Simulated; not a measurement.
# A Ag vacancy in chalcopyrite AgInS2, 63 atoms, charge −1, part 2 of 2

PAW.

## Step 4: Elastic band between the two sites

in.yaml reads:

```yaml
crystal:
  lattice:
    - [11.606432, -0.000162, -0.000130]
    - [-0.000162, 11.606432, -0.000130]
    - [-0.000123, -0.000123, 11.327390]
  atoms:
    - { symbol: Ag, position: [0.000187, 0.000837, 0.001444] }
    - { symbol: Ag, position: [0.001229, 0.501370, 0.001276] }
    - { symbol: Ag, position: [0.506893, 0.007858, 0.007683] }
    - { symbol: Ag, position: [0.494438, 0.494489, 0.008030] }
    - { symbol: Ag, position: [0.001035, 0.249696, 0.252066] }
    - { symbol: Ag, position: [0.000511, 0.749958, 0.251661] }
    - { symbol: Ag, position: [0.500655, 0.750145, 0.251253] }
    - { symbol: Ag, position: [0.251212, 0.002072, 0.751689] }
    - { symbol: Ag, position: [0.252828, 0.500105, 0.751340] }
    - { symbol: Ag, position: [0.748642, 0.000088, 0.750981] }
    - { symbol: Ag, position: [0.750477, 0.497724, 0.750951] }
    - { symbol: Ag, position: [0.257870, 0.244275, 0.495267] }
    - { symbol: Ag, position: [0.249614, 0.751924, 0.501935] }
    - { symbol: Ag, position: [0.741726, 0.258876, 0.493517] }
    - { symbol: Ag, position: [0.750643, 0.749834, 0.501107] }
    - { symbol: In, position: [0.999686, 0.001609, 0.498914] }
    - { symbol: In, position: [0.000420, 0.498815, 0.498482] }
    - { symbol: In, position: [0.497857, 0.003248, 0.495811] }
    - { symbol: In, position: [0.502506, 0.496427, 0.494894] }
    - { symbol: In, position: [0.253777, 0.003719, 0.252355] }
    - { symbol: In, position: [0.253905, 0.497387, 0.247574] }
    - { symbol: In, position: [0.747358, 0.002899, 0.247530] }
    - { symbol: In, position: [0.746574, 0.494864, 0.252066] }
    - { symbol: In, position: [0.253125, 0.253235, 0.003755] }
    - { symbol: In, position: [0.251538, 0.750818, 0.000748] }
    - { symbol: In, position: [0.748026, 0.247622, 0.003324] }
    - { symbol: In, position: [0.748979, 0.749624, 0.000844] }
    - { symbol: In, position: [0.000207, 0.249760, 0.749758] }
    - { symbol: In, position: [0.000235, 0.749782, 0.749740] }
    - { symbol: In, position: [0.500458, 0.249887, 0.749840] }
    - { symbol: In, position: [0.500483, 0.749490, 0.748951] }
    - { symbol: S, position: [0.127746, 0.124386, 0.124384] }
    - { symbol: S, position: [0.128619, 0.624761, 0.125305] }
    - { symbol: S, position: [0.624049, 0.134426, 0.134825] }
    - { symbol: S, position: [0.626822, 0.623116, 0.124473] }
    - { symbol: S, position: [0.123719, 0.125821, 0.623363] }
    - { symbol: S, position: [0.122364, 0.623638, 0.624975] }
    - { symbol: S, position: [0.622721, 0.125208, 0.623371] }
    - { symbol: S, position: [0.622019, 0.622602, 0.623846] }
    - { symbol: S, position: [0.377327, 0.365866, 0.135196] }
    - { symbol: S, position: [0.373751, 0.876447, 0.124299] }
    - { symbol: S, position: [0.873257, 0.374844, 0.124437] }
    - { symbol: S, position: [0.871756, 0.874748, 0.125400] }
    - { symbol: S, position: [0.384414, 0.127565, 0.364947] }
    - { symbol: S, position: [0.373628, 0.622869, 0.375842] }
    - { symbol: S, position: [0.872463, 0.123543, 0.376088] }
    - { symbol: S, position: [0.873477, 0.620273, 0.373793] }
    - { symbol: S, position: [0.126793, 0.376490, 0.375145] }
    - { symbol: S, position: [0.125148, 0.878770, 0.373824] }
    - { symbol: S, position: [0.612599, 0.370879, 0.361591] }
    - { symbol: S, position: [0.625714, 0.877222, 0.374953] }
    - { symbol: S, position: [0.125406, 0.372067, 0.875053] }
    - { symbol: S, position: [0.125160, 0.872293, 0.874601] }
    - { symbol: S, position: [0.624169, 0.372142, 0.876589] }
    - { symbol: S, position: [0.623140, 0.872898, 0.876364] }
    - { symbol: S, position: [0.377654, 0.374420, 0.623570] }
    - { symbol: S, position: [0.378083, 0.876025, 0.624335] }
    - { symbol: S, position: [0.876322, 0.373042, 0.622439] }
    - { symbol: S, position: [0.877566, 0.875089, 0.624519] }
    - { symbol: S, position: [0.375531, 0.127634, 0.876298] }
    - { symbol: S, position: [0.376536, 0.626444, 0.876242] }
    - { symbol: S, position: [0.873982, 0.127197, 0.874476] }
    - { symbol: S, position: [0.874083, 0.627115, 0.874262] }
  symmetry: { detect: false }
kpoints:
  mp_grid: { grid: [1, 1, 1], shift: [0.25, 0.25, 0.25] }
hamiltonian:
  xc: pbesol
total_charge: -1
scf:
  occupations: { method: fermi_dirac, width: 0.01 }
neb:
  images: 5
  f_tol: 0.06
  max_iterations: 90
  relax_end_points: true
  final_atoms:
    - { symbol: Ag, position: [0.000187, 0.000837, 0.001444] }
    - { symbol: Ag, position: [0.001229, 0.501370, 0.001276] }
    - { symbol: Ag, position: [0.500000, 0.249990, 0.249990] }
    - { symbol: Ag, position: [0.494438, 0.494489, 0.008030] }
    - { symbol: Ag, position: [0.001035, 0.249696, 0.252066] }
    - { symbol: Ag, position: [0.000511, 0.749958, 0.251661] }
    - { symbol: Ag, position: [0.500655, 0.750145, 0.251253] }
    - { symbol: Ag, position: [0.251212, 0.002072, 0.751689] }
    - { symbol: Ag, position: [0.252828, 0.500105, 0.751340] }
    - { symbol: Ag, position: [0.748642, 0.000088, 0.750981] }
    - { symbol: Ag, position: [0.750477, 0.497724, 0.750951] }
    - { symbol: Ag, position: [0.257870, 0.244275, 0.495267] }
    - { symbol: Ag, position: [0.249614, 0.751924, 0.501935] }
    - { symbol: Ag, position: [0.741726, 0.258876, 0.493517] }
    - { symbol: Ag, position: [0.750643, 0.749834, 0.501107] }
    - { symbol: In, position: [0.999686, 0.001609, 0.498914] }
    - { symbol: In, position: [0.000420, 0.498815, 0.498482] }
    - { symbol: In, position: [0.497857, 0.003248, 0.495811] }
    - { symbol: In, position: [0.502506, 0.496427, 0.494894] }
    - { symbol: In, position: [0.253777, 0.003719, 0.252355] }
    - { symbol: In, position: [0.253905, 0.497387, 0.247574] }
    - { symbol: In, position: [0.747358, 0.002899, 0.247530] }
    - { symbol: In, position: [0.746574, 0.494864, 0.252066] }
    - { symbol: In, position: [0.253125, 0.253235, 0.003755] }
    - { symbol: In, position: [0.251538, 0.750818, 0.000748] }
    - { symbol: In, position: [0.748026, 0.247622, 0.003324] }
    - { symbol: In, position: [0.748979, 0.749624, 0.000844] }
    - { symbol: In, position: [0.000207, 0.249760, 0.749758] }
    - { symbol: In, position: [0.000235, 0.749782, 0.749740] }
    - { symbol: In, position: [0.500458, 0.249887, 0.749840] }
    - { symbol: In, position: [0.500483, 0.749490, 0.748951] }
    - { symbol: S, position: [0.127746, 0.124386, 0.124384] }
    - { symbol: S, position: [0.128619, 0.624761, 0.125305] }
    - { symbol: S, position: [0.624049, 0.134426, 0.134825] }
    - { symbol: S, position: [0.626822, 0.623116, 0.124473] }
    - { symbol: S, position: [0.123719, 0.125821, 0.623363] }
    - { symbol: S, position: [0.122364, 0.623638, 0.624975] }
    - { symbol: S, position: [0.622721, 0.125208, 0.623371] }
    - { symbol: S, position: [0.622019, 0.622602, 0.623846] }
    - { symbol: S, position: [0.377327, 0.365866, 0.135196] }
    - { symbol: S, position: [0.373751, 0.876447, 0.124299] }
    - { symbol: S, position: [0.873257, 0.374844, 0.124437] }
    - { symbol: S, position: [0.871756, 0.874748, 0.125400] }
    - { symbol: S, position: [0.384414, 0.127565, 0.364947] }
    - { symbol: S, position: [0.373628, 0.622869, 0.375842] }
    - { symbol: S, position: [0.872463, 0.123543, 0.376088] }
    - { symbol: S, position: [0.873477, 0.620273, 0.373793] }
    - { symbol: S, position: [0.126793, 0.376490, 0.375145] }
    - { symbol: S, position: [0.125148, 0.878770, 0.373824] }
    - { symbol: S, position: [0.612599, 0.370879, 0.361591] }
    - { symbol: S, position: [0.625714, 0.877222, 0.374953] }
    - { symbol: S, position: [0.125406, 0.372067, 0.875053] }
    - { symbol: S, position: [0.125160, 0.872293, 0.874601] }
    - { symbol: S, position: [0.624169, 0.372142, 0.876589] }
    - { symbol: S, position: [0.623140, 0.872898, 0.876364] }
    - { symbol: S, position: [0.377654, 0.374420, 0.623570] }
    - { symbol: S, position: [0.378083, 0.876025, 0.624335] }
    - { symbol: S, position: [0.876322, 0.373042, 0.622439] }
    - { symbol: S, position: [0.877566, 0.875089, 0.624519] }
    - { symbol: S, position: [0.375531, 0.127634, 0.876298] }
    - { symbol: S, position: [0.376536, 0.626444, 0.876242] }
    - { symbol: S, position: [0.873982, 0.127197, 0.874476] }
    - { symbol: S, position: [0.874083, 0.627115, 0.874262] }
```

Command:

```sh
$ dft run in.yaml --threads 8 --pin off --max-ram 118750MiB --runs-dir r --events-out ev --progress --plain --backend cuda --devices 0, --max-vram 170GiB
```

Only the run's report was kept, not its log:

```tsv
item	value
plane waves	29797
k points	1
bands	412
electrons	686
SCF iterations of the last step	6
free energy (eV)	-229575.7770
E at zero smearing (eV)	-229575.7770
Fermi energy (eV)	7.495
largest force (eV/Å)	0.022 on atom 60
```

Run time: 41 s. Hardware: 1 × NVIDIA GB200 with 8 threads of Arm Neoverse-V2, shared host; peak host memory 3.1 GiB.

Images of the final band:

```tsv
image	path (Å)	energy (eV)	Ag3: x	y	z (Å)
0	0.00	0.000	5.883	0.093	0.088
1	0.74	0.128	5.598	0.491	0.467
2	1.48	0.457	5.288	0.915	0.908
3	2.22	0.661	5.130	1.304	1.320
4	3.04	0.504	5.323	1.834	1.836
5	3.87	0.175	5.639	2.346	2.330
6	4.69	0.000	5.910	2.800	2.757
```

At the highest image the nearest atoms to Ag3 are S34 at 2.42 Å, S60 at 2.66 Å, S41 at 2.74 Å, S44 at 2.78 Å, S40 at 3.00 Å.

The barrier read from these images is 0.66 eV, at the single k point (¼, ¼, ¼) in a cell of 63 atoms.

## Step 5: HSE06 single point

in.yaml reads:

```yaml
crystal:
  lattice:
    - [11.606432, -0.000162, -0.000130]
    - [-0.000162, 11.606432, -0.000130]
    - [-0.000123, -0.000123, 11.327390]
  atoms:
    - { symbol: Ag, position: [0.994401, 0.998309, 0.995982] }
    - { symbol: Ag, position: [0.000375, 0.508656, 0.002768] }
    - { symbol: Ag, position: [0.442012, 0.112386, 0.116524] }
    - { symbol: Ag, position: [0.494546, 0.494938, 0.008914] }
    - { symbol: Ag, position: [0.998185, 0.252398, 0.257311] }
    - { symbol: Ag, position: [0.005085, 0.740557, 0.252158] }
    - { symbol: Ag, position: [0.497477, 0.757384, 0.246484] }
    - { symbol: Ag, position: [0.260190, 0.004585, 0.759172] }
    - { symbol: Ag, position: [0.256716, 0.501061, 0.749542] }
    - { symbol: Ag, position: [0.741652, 0.996621, 0.758135] }
    - { symbol: Ag, position: [0.752376, 0.497658, 0.749507] }
    - { symbol: Ag, position: [0.261995, 0.245900, 0.489810] }
    - { symbol: Ag, position: [0.255385, 0.750599, 0.504226] }
    - { symbol: Ag, position: [0.738280, 0.258549, 0.496494] }
    - { symbol: Ag, position: [0.751660, 0.753239, 0.503444] }
    - { symbol: In, position: [0.001508, 0.001445, 0.505648] }
    - { symbol: In, position: [0.001238, 0.500290, 0.498461] }
    - { symbol: In, position: [0.498743, 0.004704, 0.492517] }
    - { symbol: In, position: [0.503944, 0.495927, 0.497086] }
    - { symbol: In, position: [0.239021, 0.998382, 0.251244] }
    - { symbol: In, position: [0.258743, 0.496975, 0.248663] }
    - { symbol: In, position: [0.759793, 0.997093, 0.251225] }
    - { symbol: In, position: [0.744432, 0.497688, 0.252001] }
    - { symbol: In, position: [0.240536, 0.255353, 0.001926] }
    - { symbol: In, position: [0.257186, 0.754536, 0.000169] }
    - { symbol: In, position: [0.757532, 0.253455, 0.998869] }
    - { symbol: In, position: [0.746140, 0.753690, 0.998836] }
    - { symbol: In, position: [0.004457, 0.250359, 0.744584] }
    - { symbol: In, position: [0.001327, 0.749984, 0.751267] }
    - { symbol: In, position: [0.499412, 0.247744, 0.756887] }
    - { symbol: In, position: [0.505950, 0.753330, 0.750935] }
    - { symbol: S, position: [0.116758, 0.124782, 0.124047] }
    - { symbol: S, position: [0.136275, 0.624244, 0.123959] }
    - { symbol: S, position: [0.650260, 0.109529, 0.109357] }
    - { symbol: S, position: [0.625201, 0.625451, 0.124700] }
    - { symbol: S, position: [0.132111, 0.125296, 0.623770] }
    - { symbol: S, position: [0.123228, 0.624385, 0.625342] }
    - { symbol: S, position: [0.620066, 0.124889, 0.625520] }
    - { symbol: S, position: [0.623392, 0.623264, 0.624135] }
    - { symbol: S, position: [0.375486, 0.361358, 0.131056] }
    - { symbol: S, position: [0.372603, 0.886634, 0.123923] }
    - { symbol: S, position: [0.875655, 0.379469, 0.126811] }
    - { symbol: S, position: [0.878664, 0.866775, 0.126367] }
    - { symbol: S, position: [0.381460, 0.123182, 0.354162] }
    - { symbol: S, position: [0.377758, 0.623620, 0.375632] }
    - { symbol: S, position: [0.874472, 0.123473, 0.382444] }
    - { symbol: S, position: [0.872028, 0.620645, 0.375895] }
    - { symbol: S, position: [0.128764, 0.378274, 0.375280] }
    - { symbol: S, position: [0.121311, 0.873779, 0.379690] }
    - { symbol: S, position: [0.612597, 0.370799, 0.361542] }
    - { symbol: S, position: [0.627307, 0.877849, 0.374011] }
    - { symbol: S, position: [0.121601, 0.377977, 0.872234] }
    - { symbol: S, position: [0.127204, 0.873075, 0.874414] }
    - { symbol: S, position: [0.625719, 0.373942, 0.877365] }
    - { symbol: S, position: [0.615437, 0.877688, 0.885322] }
    - { symbol: S, position: [0.379421, 0.371433, 0.624716] }
    - { symbol: S, position: [0.380719, 0.878591, 0.624442] }
    - { symbol: S, position: [0.877563, 0.372657, 0.620181] }
    - { symbol: S, position: [0.876739, 0.877145, 0.629776] }
    - { symbol: S, position: [0.377725, 0.129305, 0.891936] }
    - { symbol: S, position: [0.378633, 0.627931, 0.874683] }
    - { symbol: S, position: [0.876715, 0.129206, 0.867151] }
    - { symbol: S, position: [0.872493, 0.628901, 0.874093] }
  symmetry: { detect: false }
kpoints:
  mp_grid: { grid: [1, 1, 1], shift: [0.25, 0.25, 0.25] }
hamiltonian:
  xc: hse06
total_charge: -1
scf:
  occupations: { method: fermi_dirac, width: 0.01 }
output:
  forces: true
  eigenvalues: true
  populations: true
  charged_corrections: { epsilon: 9 }
  eigenstates: { kpoints: [[0.25, 0.25, 0.25]], e_range: [-6.0, 6.0], localisation: true }
```

Command:

```sh
$ dft run in.yaml --threads 8 --pin off --max-ram 118750MiB --runs-dir r --events-out ev --progress --plain --backend cuda --devices 0, --max-vram 170GiB
```

From the report of the run (the log itself wasn't saved):

```tsv
item	value
plane waves	29797
k points	1
bands	412
electrons	686
SCF iterations	22
outer exchange loops	3
free energy (eV)	-232441.9043
E at zero smearing (eV)	-232441.9043
Fermi energy (eV)	7.442
largest force (eV/Å)	0.457 on atom 33
monopole term (eV)	0.197
```

It took 29 s on 1 × NVIDIA GB200 with 8 threads of Arm Neoverse-V2, shared host; peak host memory 4.8 GiB.

At the single k point (¼, ¼, ¼) the filled levels end at 6.225 eV and the empty ones begin at 8.658 eV, a spacing of 2.43 eV.

The states next to the gap (eigenstates.tsv), from the top filled level:

```tsv
level (eV)	spin	filling	atoms sharing it	main element	its share	largest atom
-0.36	both	2.00	31.9	S	0.62	–
-0.27	both	2.00	38.8	S	0.63	–
-0.26	both	2.00	34.9	S	0.62	–
-0.24	both	2.00	40.8	S	0.63	–
-0.20	both	2.00	30.6	S	0.63	–
-0.09	both	2.00	50.0	S	0.66	–
0.00	both	2.00	47.9	S	0.65	–
2.43	both	0.00	60.7	S	0.51	–
```

## Step 6: Results

What follows sums up all 2 parts.

| level | time | top filled to lowest empty (eV) |
| --- | --- | --- |
| PBEsol, relaxation | 4.5 s (GPU) | 1.35 |
| HSE06 | 30 s (GPU) | 2.43 |
| HSE06, at the band's top | 29 s (GPU) | 2.43 |

| quantity | value |
| --- | --- |
| relaxation | 5 recorded steps, 0.47 eV gained |
| largest shift | 0.24 Å (S50) |
| barrier forwards, backwards | 0.66, 0.66 eV |
| jump | Ag by 3.80 Å |
| band iterations | 10 |
| top less start by HSE06 | 0.66 eV |

**What this shows.** Relaxation gains 0.47 eV, with shifts up to 0.24 Å (S50). The PBEsol barrier is 0.66 eV forwards and 0.66 eV back, about 26 times kT at 300 K, without charge corrections. The cell's size and k points aren't converged for it. The top is a first-order saddle. On the same two geometries HSE06 gives 0.66 eV. At the same k points, PBEsol gives a spacing 1.08 eV smaller than the 2.43 eV of HSE06. In a defect cell this spacing can involve defect levels, so it need not be the gap.
